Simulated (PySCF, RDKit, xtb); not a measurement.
# C2HBGa+: a search for the lowest isomer, part 3 of 3

Given the formula C2HBGa+ (charge +1) and nothing else, which arrangement of the atoms is the most stable in the gas at 298.15 K, and what are its properties?

xtb, the unnamed code and PySCF; isolated molecules. Earlier steps stand in the parts before.

## Step 14: Density, orbitals and dipole (PBE0/def2-TZVPD)

job.py reads:

```python
import pyscf.grad
from pyscf import gto, dft

system = gto.M(
    atom='''
C     -0.750835    -2.010148     0.180267
C     -0.577203    -2.386980    -1.005200
B     -0.945687    -1.589434     1.503046
Ga    -0.246764    -3.102790    -3.252990
H     -1.109930    -1.234790     2.617974
''',
    verbose=3,
    max_memory=3720,
    basis='def2-tzvpd',
    charge=1,
)

calc0 = dft.RKS(system, xc='pbe0')
calc0 = calc0.density_fit(auxbasis='def2-universal-jkfit')
calc0.max_cycle = 100
calc0.grids.level = 3
calc0.conv_tol = 1e-09
calc0.kernel()
if not calc0.converged:
    calc0 = calc0.newton().run(calc0.mo_coeff, calc0.mo_occ)

energy = calc0.e_tot
print('E = %.10f Eh' % energy)
grad = calc0.Gradients().kernel()
dip = calc0.dip_moment()
pop, q = calc0.mulliken_pop()
```

Started as:

```bash
$ OMP_NUM_THREADS=2 python job.py
```

What it wrote:

```text
converged SCF energy = -2025.77694987681
E = -2025.7769498768 Eh
--------------- DFRKS gradients ---------------
         x                y                z
0 C    -0.0016064258     0.0035262314     0.0111014809
1 C     0.0023523792    -0.0051472978    -0.0161984845
2 B    -0.0003321564     0.0006996724     0.0022081176
3 Ga     0.0003026234    -0.0006488796    -0.0020268357
4 H    -0.0007249738     0.0015673546     0.0049246528
----------------------------------------------

WARN: System has nonzero charge 1; the dipole moment is origin-dependent.
Location of origin: [0. 0. 0.]

Dipole moment(X, Y, Z, Debye): -2.83046, -11.34181, -4.43170
 ** Mulliken pop  **
pop of  0 C 1s            0.85601
pop of  0 C 2s            1.11377
pop of  0 C 3s            0.57289
pop of  0 C 4s            0.33907
pop of  0 C 5s           -0.10263
pop of  0 C 6s            0.09249
pop of  0 C 2px           0.38414
pop of  0 C 2py           0.39616
pop of  0 C 2pz           0.53189
pop of  0 C 3px           0.46328
pop of  0 C 3py           0.46186
pop of  0 C 3pz           0.44550
pop of  0 C 4px           0.16917
pop of  0 C 4py           0.15698
pop of  0 C 4pz           0.02038
pop of  0 C 3dxy          0.00009
pop of  0 C 3dyz          0.00165
pop of  0 C 3dz^2         0.00377
pop of  0 C 3dxz          0.00080
pop of  0 C 3dx2-y2       0.00009
pop of  0 C 4dxy          0.00017
pop of  0 C 4dyz          0.00286
pop of  0 C 4dz^2         0.00638
pop of  0 C 4dxz          0.00144
pop of  0 C 4dx2-y2       0.00015
pop of  0 C 5dxy         -0.00009
pop of  0 C 5dyz         -0.00932
pop of  0 C 5dz^2        -0.02898
pop of  0 C 5dxz         -0.00114
pop of  0 C 5dx2-y2      -0.00002
pop of  0 C 4f-3          0.00005
pop of  0 C 4f-2          0.00092
pop of  0 C 4f-1          0.00215
pop of  0 C 4f+0          0.00266
pop of  0 C 4f+1          0.00290
pop of  0 C 4f+2          0.00094
pop of  0 C 4f+3          0.00004
pop of  1 C 1s            0.85876
pop of  1 C 2s            1.11166
pop of  1 C 3s            0.60387
pop of  1 C 4s            0.71022
pop of  1 C 5s            0.63584
pop of  1 C 6s           -0.15488
pop of  1 C 2px           0.25902
pop of  1 C 2py           0.28163
pop of  1 C 2pz           0.53694
pop of  1 C 3px           0.30603
pop of  1 C 3py           0.32294
pop of  1 C 3pz           0.51355
pop of  1 C 4px           0.09936
pop of  1 C 4py           0.08202
pop of  1 C 4pz          -0.11270
pop of  1 C 3dxy          0.00041
pop of  1 C 3dyz          0.00395
pop of  1 C 3dz^2         0.00541
pop of  1 C 3dxz          0.00345
pop of  1 C 3dx2-y2       0.00041
pop of  1 C 4dxy          0.00111
pop of  1 C 4dyz          0.00972
pop of  1 C 4dz^2         0.01157
pop of  1 C 4dxz          0.00925
pop of  1 C 4dx2-y2       0.00112
pop of  1 C 5dxy         -0.00071
pop of  1 C 5dyz         -0.00052
pop of  1 C 5dz^2         0.01014
pop of  1 C 5dxz         -0.00511
pop of  1 C 5dx2-y2      -0.00074
pop of  1 C 4f-3          0.00002
pop of  1 C 4f-2          0.00034
pop of  1 C 4f-1          0.00078
pop of  1 C 4f+0          0.00096
pop of  1 C 4f+1          0.00108
pop of  1 C 4f+2          0.00035
pop of  1 C 4f+3          0.00002
pop of  2 B 1s            0.91724
pop of  2 B 2s            1.05278
pop of  2 B 3s            0.61806
pop of  2 B 4s            0.58002
pop of  2 B 5s           -0.04843
pop of  2 B 6s           -0.02058
pop of  2 B 2px           0.12670
pop of  2 B 2py           0.15953
pop of  2 B 2pz           0.53086
pop of  2 B 3px           0.13984
pop of  2 B 3py           0.16125
pop of  2 B 3pz           0.40355
pop of  2 B 4px           0.02051
pop of  2 B 4py           0.02629
pop of  2 B 4pz           0.09183
pop of  2 B 3dxy          0.00059
pop of  2 B 3dyz          0.00678
pop of  2 B 3dz^2         0.01145
pop of  2 B 3dxz          0.00501
pop of  2 B 3dx2-y2       0.00058
pop of  2 B 4dxy          0.00158
pop of  2 B 4dyz          0.01292
pop of  2 B 4dz^2         0.01355
pop of  2 B 4dxz          0.01309
pop of  2 B 4dx2-y2       0.00159
pop of  2 B 5dxy          0.00017
pop of  2 B 5dyz          0.00059
pop of  2 B 5dz^2        -0.00124
pop of  2 B 5dxz          0.00140
pop of  2 B 5dx2-y2       0.00018
pop of  2 B 4f-3          0.00004
pop of  2 B 4f-2          0.00075
pop of  2 B 4f-1          0.00256
pop of  2 B 4f+0          0.00310
pop of  2 B 4f+1          0.00240
pop of  2 B 4f+2          0.00075
pop of  2 B 4f+3          0.00003
pop of  3 Ga 1s           1.99965
pop of  3 Ga 2s           2.00193
pop of  3 Ga 3s           1.19880
pop of  3 Ga 4s           0.75915
pop of  3 Ga 5s           1.31919
pop of  3 Ga 6s           0.81502
pop of  3 Ga 7s           0.00220
pop of  3 Ga 2px          1.99313
pop of  3 Ga 2py          1.99313
pop of  3 Ga 2pz          1.99309
pop of  3 Ga 3px          1.47972
pop of  3 Ga 3py          1.48033
pop of  3 Ga 3pz          1.48726
pop of  3 Ga 4px          0.51475
pop of  3 Ga 4py          0.51413
pop of  3 Ga 4pz          0.50713
pop of  3 Ga 5px          0.02080
pop of  3 Ga 5py          0.03465
pop of  3 Ga 5pz          0.19047
pop of  3 Ga 6px          0.00396
pop of  3 Ga 6py          0.00858
pop of  3 Ga 6pz          0.06055
pop of  3 Ga 3dxy         1.76021
pop of  3 Ga 3dyz         1.76187
pop of  3 Ga 3dz^2        1.76392
pop of  3 Ga 3dxz         1.76103
pop of  3 Ga 3dx2-y2      1.76020
pop of  3 Ga 4dxy         0.22596
pop of  3 Ga 4dyz         0.22418
pop of  3 Ga 4dz^2        0.22256
pop of  3 Ga 4dxz         0.22482
pop of  3 Ga 4dx2-y2      0.22596
pop of  3 Ga 5dxy         0.00809
pop of  3 Ga 5dyz         0.01262
pop of  3 Ga 5dz^2        0.02018
pop of  3 Ga 5dxz         0.00950
pop of  3 Ga 5dx2-y2      0.00806
pop of  3 Ga 6dxy         0.00660
pop of  3 Ga 6dyz         0.01032
pop of  3 Ga 6dz^2        0.01429
pop of  3 Ga 6dxz         0.00874
pop of  3 Ga 6dx2-y2      0.00659
pop of  3 Ga 7dxy        -0.00042
pop of  3 Ga 7dyz        -0.00046
pop of  3 Ga 7dz^2        0.00015
pop of  3 Ga 7dxz        -0.00074
pop of  3 Ga 7dx2-y2     -0.00043
pop of  3 Ga 4f-3         0.00001
pop of  3 Ga 4f-2         0.00025
pop of  3 Ga 4f-1         0.00210
pop of  3 Ga 4f+0         0.00247
pop of  3 Ga 4f+1         0.00084
pop of  3 Ga 4f+2         0.00023
pop of  3 Ga 4f+3         0.00001
pop of  4 H 1s            0.24576
pop of  4 H 2s            0.45763
pop of  4 H 3s            0.03292
pop of  4 H 2px           0.00062
pop of  4 H 2py           0.00124
pop of  4 H 2pz           0.00822
pop of  4 H 3px           0.00277
pop of  4 H 3py           0.00239
pop of  4 H 3pz          -0.00193
 ** Mulliken atomic charges  **
charge of    0C =      0.11154
charge of    1C =     -0.10727
charge of    2B =      0.16268
charge of    3Ga =      0.58267
charge of    4H =      0.25039
```

Wall time 13 s (2 threads of Arm Neoverse V2, shared host); peak memory 1.5 GiB.

## Step 15: Electronic excitations (TD-PBE0/def2-SVPD)

An in-house driver calls PySCF's response routines at TD-PBE0/def2-SVPD; it has no typed input.

What it wrote:

```text
coarse grid: 25432 points
cycle   1  E = -2025.3744282867  dE = -1.027e-01  |g| = 4.753e-01  |ddm| = 6.236e+00
cycle   2  E = -2025.3216918014  dE =  5.274e-02  |g| = 6.675e-01  |ddm| = 2.454e+00
cycle   3  E = -2025.4064203685  dE = -8.473e-02  |g| = 2.220e-01  |ddm| = 1.160e+00
cycle   4  E = -2025.4211615921  dE = -1.474e-02  |g| = 4.638e-02  |ddm| = 4.603e-01
cycle   5  E = -2025.4216430958  dE = -4.815e-04  |g| = 2.067e-02  |ddm| = 8.449e-02
cycle   6  E = -2025.4217302544  dE = -8.716e-05  |g| = 1.618e-03  |ddm| = 3.638e-02
cycle   7  E = -2025.4217310713  dE = -8.169e-07  |g| = 2.783e-04  |ddm| = 2.070e-02
final grid: 52288 points
cycle   8  E = -2025.4217407930  dE =  1.609e-08  |g| = 3.995e-04  |ddm| = 2.629e-03
cycle   9  E = -2025.4217405661  dE =  2.269e-07  |g| = 9.468e-04  |ddm| = 2.721e-03
cycle  10  E = -2025.4217408290  dE = -2.629e-07  |g| = 1.673e-04  |ddm| = 1.603e-03
cycle  11  E = -2025.4217408356  dE = -6.648e-09  |g| = 1.385e-05  |ddm| = 2.474e-04
cycle  12  E = -2025.4217408357  dE = -6.003e-11  |g| = 1.973e-06  |ddm| = 9.378e-05
converged SCF energy = -2025.4217408357

Static polarisability (au): isotropic 63.403, principal 42.360 42.360 105.489

Singlet excitations
state   eV       nm        f      main configurations
  1   3.3512    370.0   0.00117   H->L 0.88, H->L+1 0.11
  2   3.3513    370.0   0.00117   H->L+1 0.88, H->L 0.11
  3   3.9239    316.0   0.00000   H-1->L 0.49, H-2->L+1 0.49
  4   4.1248    300.6   0.00000   H-2->L+1 0.42, H-1->L 0.42
  5   4.1248    300.6   0.00000   H-2->L 0.42, H-1->L+1 0.42
  6   5.6699    218.7   0.11046   H->L+2 0.73, H->L+3 0.23
  7   5.6700    218.7   0.11046   H->L+3 0.73, H->L+2 0.23
  8   6.6635    186.1   0.87651   H-1->L+1 0.33, H-2->L 0.33, H-1->L+3 0.14

Triplet excitations (Tamm-Dancoff, eV): 2.7149 2.7149 3.0133
```

Wall time 3.3 s (2 threads of Arm Neoverse V2, shared host); peak memory 0.38 GiB.

The roots found:

| excited state | energy (eV) | strength |
| --- | --- | --- |
| 1 | 3.351 | 0.0012 |
| 2 | 3.351 | 0.0012 |
| 3 | 3.924 | 0.0000 |
| 4 | 4.125 | 0.0000 |
| 5 | 4.125 | 0.0000 |
| 6 | 5.670 | 0.1105 |
| 7 | 5.670 | 0.1105 |
| 8 | 6.663 | 0.8765 |

## Step 16: NMR shieldings (GIAO PBE0/pcSseg-1)

An in-house driver calls PySCF's response routines at GIAO PBE0/pcSseg-1; it has no typed input.

What it wrote:

```text
coarse grid: 25432 points
cycle   1  E = -2025.4438711239  dE = -1.259e-01  |g| = 9.199e-01  |ddm| = 2.395e+00
cycle   2  E = -2025.3720945893  dE =  7.178e-02  |g| = 1.072e+00  |ddm| = 1.722e+00
cycle   3  E = -2025.5041339843  dE = -1.320e-01  |g| = 2.636e-01  |ddm| = 9.694e-01
cycle   4  E = -2025.5223494300  dE = -1.822e-02  |g| = 1.235e-01  |ddm| = 2.674e-01
cycle   5  E = -2025.5263420711  dE = -3.993e-03  |g| = 2.950e-02  |ddm| = 8.137e-02
cycle   6  E = -2025.5265354370  dE = -1.934e-04  |g| = 2.337e-03  |ddm| = 2.199e-02
cycle   7  E = -2025.5265368489  dE = -1.412e-06  |g| = 4.448e-04  |ddm| = 3.856e-03
final grid: 52288 points
cycle   8  E = -2025.5265420655  dE = -5.108e-08  |g| = 2.664e-04  |ddm| = 1.503e-03
cycle   9  E = -2025.5265420801  dE = -1.467e-08  |g| = 1.759e-04  |ddm| = 8.254e-04
cycle  10  E = -2025.5265420903  dE = -1.014e-08  |g| = 5.645e-05  |ddm| = 3.618e-04
cycle  11  E = -2025.5265420912  dE = -8.886e-10  |g| = 2.202e-05  |ddm| = 5.146e-05
converged SCF energy = -2025.5265420912

GIAO shielding tensors (ppm)
atom      isotropic    diamagn.    paramagn.     s11        s22        s33       span
  0 C       84.700     256.789    -172.088    -15.338    -15.336    284.775    300.113
  1 C      -36.259     274.777    -311.036   -193.359   -193.358    277.939    471.299
  2 B       65.196     202.279    -137.083     -6.992     -6.991    209.572    216.564
  3 Ga    2212.211    2632.321    -420.110   1999.576   1999.582   2637.476    637.901
  4 H       27.750      26.305       1.445     24.617     24.618     34.016      9.399
```

Wall time 2.6 s (2 threads of Arm Neoverse V2, shared host); peak memory 0.37 GiB.

Isotropic shieldings, averaged over atoms that the bond graph makes equivalent (absolute, not shifts):

| atoms | shielding (ppm) |
| --- | --- |
| C1 | 84.7 |
| C2 | -36.3 |
| B3 | 65.2 |
| Ga4 | 2212.2 |
| H5 | 27.75 |

## Step 17: One electron fewer at the same geometry (PBE0/def2-TZVPD)

mol.xyz reads:

```xyz
5

C     -0.750835    -2.010148     0.180267
C     -0.577203    -2.386980    -1.005200
B     -0.945687    -1.589434     1.503046
Ga    -0.246764    -3.102790    -3.252990
H     -1.109930    -1.234790     2.617974
```

run.py reads:

```python
from pyscf import gto, dft

mol = gto.Mole()
mol.atom = 'mol.xyz'
mol.basis = 'def2-tzvpd'
mol.max_memory = 3720
mol.charge = 2
mol.verbose = 3
mol.spin = 1
mol.build()

mf = dft.UKS(mol)
mf.xc = 'pbe0'
mf = mf.density_fit(auxbasis='def2-universal-jkfit')
mf.conv_tol = 1e-09
mf.grids.level = 3
mf.max_cycle = 100
mf.kernel()
if not mf.converged:
    mf = mf.newton().run(mf.mo_coeff, mf.mo_occ)
for _ in range(3):
    mo, _, stable, _ = mf.stability(return_status=True)
    if stable:
        break
    mf.kernel(mf.make_rdm1(mo, mf.mo_occ))

etot = mf.e_tot
print('Final energy', etot)
```

Started as:

```bash
$ OMP_NUM_THREADS=2 python run.py
```

What it wrote:

```text
WARN: HOMO -0.26216524620331 >= LUMO -0.26216524620331

WARN: HOMO -0.690168616624456 >= LUMO -0.690168574207456

converged SCF energy = -2025.23538789441  <S^2> = 0.79409573  2S+1 = 2.0436201
<class 'pyscf.df.df_jk.DFUKS'> wavefunction is stable in the internal stability analysis
Final energy -2025.2353878944077
```

Wall time 2.8 min (2 threads of Arm Neoverse V2, shared host); peak memory 0.7 GiB.

## Step 18: One electron more at the same geometry (PBE0/def2-TZVPD)

input.xyz reads:

```xyz
5

C     -0.750835    -2.010148     0.180267
C     -0.577203    -2.386980    -1.005200
B     -0.945687    -1.589434     1.503046
Ga    -0.246764    -3.102790    -3.252990
H     -1.109930    -1.234790     2.617974
```

input.py reads:

```python
from pyscf import gto, dft

mol = gto.M(
    atom='input.xyz',
    spin=1,
    max_memory=3720,
    verbose=3,
    basis='def2-tzvpd',
)

mf = dft.UKS(mol)
mf.xc = 'pbe0'
mf = mf.density_fit(auxbasis='def2-universal-jkfit')
mf.max_cycle = 100
mf.conv_tol = 1e-09
mf.grids.level = 3
mf.kernel()
if not mf.converged:
    mf = mf.newton().run(mf.mo_coeff, mf.mo_occ)
for _ in range(3):
    mo, _, stable, _ = mf.stability(return_status=True)
    if stable:
        break
    mf.kernel(mf.make_rdm1(mo, mf.mo_occ))

e_final = mf.e_tot
print('Final energy', e_final)
```

Started as:

```bash
$ OMP_NUM_THREADS=2 python input.py
```

What it wrote:

```text
WARN: HOMO -0.146528926864043 >= LUMO -0.146528926864042

converged SCF energy = -2026.00762968702  <S^2> = 0.76630753  2S+1 = 2.0162416
<class 'pyscf.df.df_jk.DFUKS'> wavefunction is stable in the internal stability analysis
Final energy -2026.0076296870216
```

Run time: 2.8 min. Hardware: 2 threads of Arm Neoverse V2, shared host; peak memory 0.7 GiB.

## Step 19: The triplet at the same geometry (PBE0/def2-TZVPD)

job.py reads:

```python
from pyscf import gto, dft

mol = gto.M(
    atom=[
    ('C', (-0.750835, -2.010148, 0.180267)),
    ('C', (-0.577203, -2.386980, -1.005200)),
    ('B', (-0.945687, -1.589434, 1.503046)),
    ('Ga', (-0.246764, -3.102790, -3.252990)),
    ('H', (-1.109930, -1.234790, 2.617974)),
],
    verbose=3,
    basis='def2-tzvpd',
    charge=1,
    spin=2,
    max_memory=3720,
)

mf = dft.UKS(mol, xc='pbe0')
mf = mf.density_fit(auxbasis='def2-universal-jkfit')
mf.grids.level = 3
mf.max_cycle = 100
mf.conv_tol = 1e-09
mf.kernel()
if not mf.converged:
    mf = mf.newton().run(mf.mo_coeff, mf.mo_occ)
for _ in range(3):
    mo, _, stable, _ = mf.stability(return_status=True)
    if stable:
        break
    mf.kernel(mf.make_rdm1(mo, mf.mo_occ))

etot = mf.e_tot
print('Final energy', etot)
```

Started as:

```bash
$ OMP_NUM_THREADS=2 python job.py
```

What it wrote:

```text
WARN: HOMO -0.146528926864041 >= LUMO -0.26216524620331

WARN: HOMO -0.380282204142702 >= LUMO -0.387173105404841

WARN: HOMO -0.392563636113152 >= LUMO -0.42283782816888

WARN: HOMO -0.344161666684968 >= LUMO -0.433493341359605

WARN: HOMO -0.358466868676825 >= LUMO -0.41201310520956

WARN: HOMO -0.361524069822757 >= LUMO -0.412316869906444

WARN: HOMO -0.362108547466388 >= LUMO -0.40471807097294

WARN: HOMO -0.363405747048162 >= LUMO -0.403761861311985

WARN: HOMO -0.363291446283235 >= LUMO -0.404316209051949

WARN: HOMO -0.363380623042133 >= LUMO -0.403797429389492

WARN: HOMO -0.363378893666223 >= LUMO -0.403938041461949

WARN: HOMO -0.363404164129403 >= LUMO -0.403946145257592

WARN: HOMO -0.363402023900637 >= LUMO -0.403940161041799

WARN: HOMO -0.363405474742041 >= LUMO -0.403930611981021

WARN: HOMO -0.363401668170269 >= LUMO -0.403928736842971

WARN: HOMO -0.363403309397885 >= LUMO -0.403928471191357

WARN: HOMO -0.363402310584746 >= LUMO -0.403925771017075

WARN: HOMO -0.363401528196043 >= LUMO -0.403926112061637

converged SCF energy = -2025.66764475516  <S^2> = 2.0417591  2S+1 = 3.0277114
<class 'pyscf.df.df_jk.DFUKS'> wavefunction is stable in the internal stability analysis
Final energy -2025.6676447551563
```

Wall time 3.2 min (2 threads of Arm Neoverse V2, shared host); peak memory 0.7 GiB.

## Step 20: Stability of the closed-shell solution (PBE0/def2-SVP)

Changes to input.xyz since step 18:

```diff
@@ -1,3 +1,3 @@
 5
-
+C2HBGa
 C     -0.750835    -2.010148     0.180267
```

input.py reads:

```python
from pyscf import gto, dft

molecule = gto.M(
    atom='input.xyz',
    verbose=3,
    charge=1,
    basis='def2-svp',
    max_memory=3720,
)

calc0 = dft.RKS(molecule, xc='pbe0')
calc0 = calc0.density_fit(auxbasis='def2-universal-jkfit')
calc0.max_cycle = 100
calc0.grids.level = 3
calc0.kernel()
if not calc0.converged:
    calc0 = calc0.newton().run(calc0.mo_coeff, calc0.mo_occ)

e_tot = calc0.e_tot
print(f'total energy: {e_tot:.8f} hartree')
mo_i, mo_e, stable_i, stable_e = calc0.stability(internal=True, external=True, return_status=True)
print('stable: internal', stable_i, 'external', stable_e)
```

Started as:

```bash
$ OMP_NUM_THREADS=2 python input.py
```

What it wrote:

```text
converged SCF energy = -2025.41887572817
total energy: -2025.41887573 hartree
<class 'pyscf.df.df_jk.DFRKS'> wavefunction is stable in the internal stability analysis
<class 'pyscf.df.df_jk.DFRKS'> wavefunction is stable in the real -> complex stability analysis
<class 'pyscf.df.df_jk.DFRKS'> wavefunction is stable in the RHF/RKS -> UHF/UKS stability analysis
stable: internal True external True
```

Wall time 27 s (2 threads of Arm Neoverse V2, shared host); peak memory 0.43 GiB.

## Step 21: Outcome

What follows sums up all 3 parts.

| quantity | value |
| --- | --- |
| lowest structure found | [BH+]C#[C][Ga], singlet |
| next finalist | [Ga][c]1[b+]c1, singlet, 36.7 kcal/mol higher in G |
| share at equilibrium, among the finalists | 100.0 % |
| funnel | 48 starts, 16 minima at GFN2-xTB from these starts (20 with those found later), 8 screening runs, 1 rescued, 3 relaxed, 2 ranked |
| lowest excitation (TD-PBE0/def2-SVPD) | 3.35 eV (f = 0.001) |
| lowest triplet excitation, same level, Tamm-Dancoff | 2.71 eV |

What this shows: The search ends on `[BH+]C#[C][Ga]`. The margin of 36.7 kcal/mol over the next finalist is beyond the usual error of the last level; it says nothing of structures that weren't ranked. B3LYP-D3(BJ)/def2-SVP, HF/def2-SVP and MP2/def2-SVP already put its bonding pattern lowest among the structures in one piece. A large T1 diagnostic among the finalists warns that one reference determinant may not suffice. It concerns: the finalist [Ga][c]1[b+]c1 (singlet). The search is not exhaustive (a finite list of starts, one conformer a finalist), so a lower isomer can't be ruled out.
